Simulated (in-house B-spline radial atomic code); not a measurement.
# Sc¹⁰⁺: ionisation energy by several methods

How far do functionals differ on the ionisation energy of Sc¹⁰⁺? Each run solves Sc¹⁰⁺ and then the next ion ([He] 2s2 2p6).

Method: scalar-relativistic (X2C), several functionals, spin-polarised, exact exchange averaged over the configuration; spherical all-electron atom at the radial basis limit. Code: in-house B-spline radial atomic code version 1.

### 1 What is computed

- element: scandium (Z = 21)
- charge: +10
- electrons: 11
- configuration: [Ne] 3s1
- nucleus: Fermi, rms radius 3.546 fm

Outer shells as boxes (Hund's rule):

[Ne] 3s1
```
[Ne] core
3s [↑ ]
```

Where spins are not typed, each open shell is filled with up spins first.

### 2 BHandHLYP

Settings of the run:

```ini
Z = 21
electrons = 11.0
configuration = [Ne] 3s1
hamiltonian = x2c
method = bhandhlyp
spin_polarised = True
nucleus = fermi
rms_radius = 3.5459
mass_number = 45
atomic_mass = 44.955907051
speed_of_light = 137.035999084
exact_exchange = averaged over the configuration
```

Launch:

```
python run_scf.py task.json out
```

The settings of every run stand in task.json; they run in order.

Results of the run (chosen fields of its result record, rounded):

```text
{
  "status": "converged",
  "scf [iteration, energy, orbital gradient]": [
    [1, -716.721367521, 1.41],
    [2, -726.323881789, 0.273],
    [3, -726.636304358, 0.113],
    [4, -726.689816767, 0.0461],
    [5, -726.700169083, 0.00852],
    [6, -726.700552864, 0.000119],
    [7, -726.700552876, 5.27e-06],
    [8, -726.700552876, 7.78e-08]
  ],
  "energy [hartree]": {"total": -726.700552876, "kinetic": 733.443339147, "nuclear": -1625.35371328, "coulomb": 198.166682528, "exact_exchange": -16.2313363599, "xc": -16.725524916},
  "orbitals [hartree, bohr; first row names the columns]": [
    ["name", "occ", "eps", "<r>", "<r^2>", "<1/r>", "r_max"],
    ["1s up", 1.0, -173.21632, 0.072705, 0.0071212, 20.974, 0.047521],
    ["1s down", 1.0, -173.17401, 0.072717, 0.0071235, 20.97, 0.047529],
    ["2s up", 1.0, -26.770804, 0.33773, 0.13459, 4.3932, 0.28117],
    ["2s down", 1.0, -26.709823, 0.3383, 0.13504, 4.3839, 0.28159],
    ["2p up", 3.0, -23.460725, 0.30233, 0.11235, 4.2549, 0.23032],
    ["2p down", 3.0, -23.428968, 0.3023, 0.11229, 4.2548, 0.23038],
    ["3s up", 1.0, -9.0133158, 0.90916, 0.93677, 1.5669, 0.84054]
  ],
  "sum_r [bohr^k]": {"-1": 77.81679, "1": 3.5445, "2": 1.894567},
  "radius_at_0.001 [bohr]": 1.822,
  "radius_enclosing_fraction [bohr]": {"0.5": 0.2671, "0.9": 0.6292, "0.99": 1.3},
  "slater [hartree]": {
    "F0(2p up,2p up)": 3.0216,
    "F2(2p up,2p up)": 1.4194,
    "F0(2p up,2p down)": 3.0216,
    "F2(2p up,2p down)": 1.4194,
    "F0(2p up,3s up)": 1.2928,
    "G1(2p up,3s up)": 0.12187,
    "F0(2p down,2p down)": 3.0216,
    "F2(2p down,2p down)": 1.4195,
    "F0(2p down,3s up)": 1.2928,
    "F0(3s up,3s up)": 0.98727
  },
  "ionisation_energy [hartree]": 9.22660396
}
```

Wall time 0.15 s (1 thread, shared host).

The run also solves the next ion with the same method; the record keeps the difference, ionisation_energy. radius_at_0.001 is where the density falls to 0.001 electrons per bohr³.

Radial density 4πr²n(r) and radial functions P(r) = rR(r):

```
r (bohr)      4πr²n  2p down    3s up
 0.00450      1.499   0.0063   0.1066
 0.00636      2.696   0.0121   0.1428
 0.00898      4.699   0.0230   0.1880
  0.0127      7.867   0.0435   0.2419
  0.0179      12.34   0.0808   0.2995
  0.0253      17.81   0.1481   0.3513
  0.0358      22.79   0.2644   0.3759
  0.0505      24.76   0.4512   0.3409
  0.0713      22.29   0.7294   0.2078
   0.101      18.14   1.0967  -0.0478
   0.142      18.54   1.4760  -0.3756
   0.201      23.88   1.7378  -0.6365
   0.284      24.17   1.6952  -0.5808
   0.401      14.38   1.2892  -0.0580
   0.566      4.762   0.6997   0.7279
   0.800      1.902   0.2371   1.1973
    1.13     0.9043   0.0415   0.9438
    1.60     0.1316   0.0028   0.3627
    2.25   0.003542   0.0001   0.0595
    3.18  8.466e-06   0.0000   0.0029
```

On the record's full grid the radial density has clear maxima near r = 0.051, 0.24 bohr.

### 3 ωB97X

The settings differ from step 2 so:

```diff
@@ -4,3 +4,3 @@
 hamiltonian = x2c
-method = bhandhlyp
+method = wb97x
 spin_polarised = True
```

Main fields:

```text
{
  "status": "converged",
  "scf [iteration, energy, orbital gradient]": [
    [1, -716.763179419, 1.41],
    [2, -726.271470476, 0.322],
    [3, -726.670876759, 0.128],
    [4, -726.735841115, 0.05],
    [5, -726.747467738, 0.0112],
    [6, -726.748023376, 0.00017],
    [7, -726.748023401, 1.74e-05],
    [8, -726.748023402, 1.55e-06],
    [9, -726.748023402, 1.97e-07]
  ],
  "energy [hartree]": {"total": -726.748023402, "kinetic": 733.64927302, "nuclear": -1625.60412776, "coulomb": 198.217879846, "exact_exchange": -6.67647833216, "xc": -26.3345701767},
  "orbitals [hartree, bohr; first row names the columns]": [
    ["name", "occ", "eps", "<r>"],
    ["1s up", 1.0, -171.51398, 0.072718],
    ["1s down", 1.0, -171.4875, 0.072724],
    ["2s up", 1.0, -26.277121, 0.33861],
    ["2s down", 1.0, -26.252295, 0.33827],
    ["2p up", 3.0, -23.11087, 0.30245],
    ["2p down", 3.0, -23.091548, 0.30189],
    ["3s up", 1.0, -9.0064817, 0.90606]
  ],
  "sum_r [bohr^k]": {"-1": 77.82915, "1": 3.54142, "2": 1.888438},
  "ionisation_energy [hartree]": 9.12679503
}
```

Run time: 0.23 s. Hardware: 1 thread, shared host.

### 4 PBE0

The settings differ from step 3 so:

```diff
@@ -4,3 +4,3 @@
 hamiltonian = x2c
-method = wb97x
+method = pbe0
 spin_polarised = True
```

Main fields:

```text
{
  "status": "converged",
  "scf [iteration, energy, orbital gradient]": [
    [1, -716.530159052, 1.4],
    [2, -725.978508367, 0.309],
    [3, -726.398012509, 0.123],
    [4, -726.465475136, 0.0482],
    [5, -726.477216145, 0.0107],
    [6, -726.477827513, 9.39e-05],
    [7, -726.47782752, 4.31e-06],
    [8, -726.47782752, 1.25e-08]
  ],
  "energy [hartree]": {"total": -726.47782752, "kinetic": 733.258440993, "nuclear": -1625.1287455, "coulomb": 198.118271488, "exact_exchange": -8.11318205758, "xc": -24.6126124452},
  "orbitals [hartree, bohr; first row names the columns]": [
    ["name", "occ", "eps", "<r>"],
    ["1s up", 1.0, -171.83216, 0.072727],
    ["1s down", 1.0, -171.80085, 0.072735],
    ["2s up", 1.0, -26.309392, 0.33851],
    ["2s down", 1.0, -26.260685, 0.3386],
    ["2p up", 3.0, -23.10662, 0.30253],
    ["2p down", 3.0, -23.074606, 0.30228],
    ["3s up", 1.0, -8.9168279, 0.90839]
  ],
  "sum_r [bohr^k]": {"-1": 77.80619, "1": 3.545401, "2": 1.895547},
  "ionisation_energy [hartree]": 9.21586616
}
```

It took 0.24 s on 1 thread, shared host.

### 5 B97-1

The settings differ from step 4 so:

```diff
@@ -4,3 +4,3 @@
 hamiltonian = x2c
-method = pbe0
+method = b97_1
 spin_polarised = True
```

Main fields:

```text
{
  "status": "converged",
  "scf [iteration, energy, orbital gradient]": [
    [1, -716.643393836, 1.4],
    [2, -726.076682422, 0.318],
    [3, -726.514731392, 0.126],
    [4, -726.584549034, 0.0492],
    [5, -726.596534444, 0.0111],
    [6, -726.597183547, 0.000187],
    [7, -726.597183557, 8.89e-06],
    [8, -726.597183557, 4.83e-08]
  ],
  "energy [hartree]": {"total": -726.597183557, "kinetic": 733.29956411, "nuclear": -1625.18006132, "coulomb": 198.130213275, "exact_exchange": -6.81541126317, "xc": -26.0314883601},
  "orbitals [hartree, bohr; first row names the columns]": [
    ["name", "occ", "eps", "<r>"],
    ["1s up", 1.0, -171.61994, 0.072731],
    ["1s down", 1.0, -171.58985, 0.072737],
    ["2s up", 1.0, -26.23618, 0.33847],
    ["2s down", 1.0, -26.198427, 0.33867],
    ["2p up", 3.0, -23.0532, 0.30238],
    ["2p down", 3.0, -23.027263, 0.30229],
    ["3s up", 1.0, -8.8911387, 0.90883]
  ],
  "sum_r [bohr^k]": {"-1": 77.80862, "1": 3.545458, "2": 1.896022},
  "ionisation_energy [hartree]": 9.19544623
}
```

Wall time 0.15 s (1 thread, shared host).

### 6 B3LYP

The settings differ from step 5 so:

```diff
@@ -4,3 +4,3 @@
 hamiltonian = x2c
-method = b97_1
+method = b3lyp
 spin_polarised = True
```

Main fields:

```text
{
  "status": "converged",
  "scf [iteration, energy, orbital gradient]": [
    [1, -716.674348574, 1.4],
    [2, -726.092087671, 0.327],
    [3, -726.552821357, 0.129],
    [4, -726.625404626, 0.0498],
    [5, -726.637610274, 0.0116],
    [6, -726.638310757, 7.05e-05],
    [7, -726.638310763, 3.11e-06],
    [8, -726.638310763, 1.61e-08]
  ],
  "energy [hartree]": {"total": -726.638310763, "kinetic": 733.283117335, "nuclear": -1625.16694282, "coulomb": 198.130566772, "exact_exchange": -6.48998337346, "xc": -26.3950686739},
  "orbitals [hartree, bohr; first row names the columns]": [
    ["name", "occ", "eps", "<r>"],
    ["1s up", 1.0, -171.59983, 0.072742],
    ["1s down", 1.0, -171.56935, 0.072749],
    ["2s up", 1.0, -26.211422, 0.33879],
    ["2s down", 1.0, -26.170278, 0.33889],
    ["2p up", 3.0, -23.045079, 0.30248],
    ["2p down", 3.0, -23.016613, 0.30231],
    ["3s up", 1.0, -8.9129146, 0.90721]
  ],
  "sum_r [bohr^k]": {"-1": 77.80793, "1": 3.544745, "2": 1.893763},
  "ionisation_energy [hartree]": 9.24068345
}
```

Wall time 0.15 s (1 thread, shared host).

### 7 All methods side by side

| method | rung | total energy (hartree) | ΔSCF (eV) | −ε highest (eV) | ΔSCF less tabulated (eV) |
| --- | --- | --- | --- | --- | --- |
| BHandHLYP | global hybrid | -726.7006 | 251.07 | 245.26 (3s up) | +1.27 |
| PBE0 | global hybrid | -726.4778 | 250.78 | 242.64 (3s up) | +0.98 |
| B97-1 | global hybrid | -726.5972 | 250.22 | 241.94 (3s up) | +0.42 |
| B3LYP | global hybrid | -726.6383 | 251.45 | 242.53 (3s up) | +1.65 |
| ωB97X | range-separated hybrid | -726.7480 | 248.35 | 245.08 (3s up) | -1.45 |

What this shows: Tables give 249.798 ± 0.005 eV (semi-empirical; NIST Atomic Spectra Database) for the ionisation energy. B97-1 misses by +0.42 eV, the least, and B3LYP by +1.65 eV (0.66 %), the most. Relativistic terms that these runs lack can be as large as the gaps between close methods, so the nearest may be so by luck.

What each method cost (CPU seconds, one thread, shared host; runs marked * also made radial tables):

| method | CPU time | miss (eV) |
| --- | --- | --- |
| BHandHLYP* | 0.15 s | +1.27 |
| B97-1 | 0.15 s | +0.42 |
| B3LYP | 0.15 s | +1.65 |
| ωB97X | 0.23 s | -1.45 |
| PBE0 | 0.24 s | +0.98 |
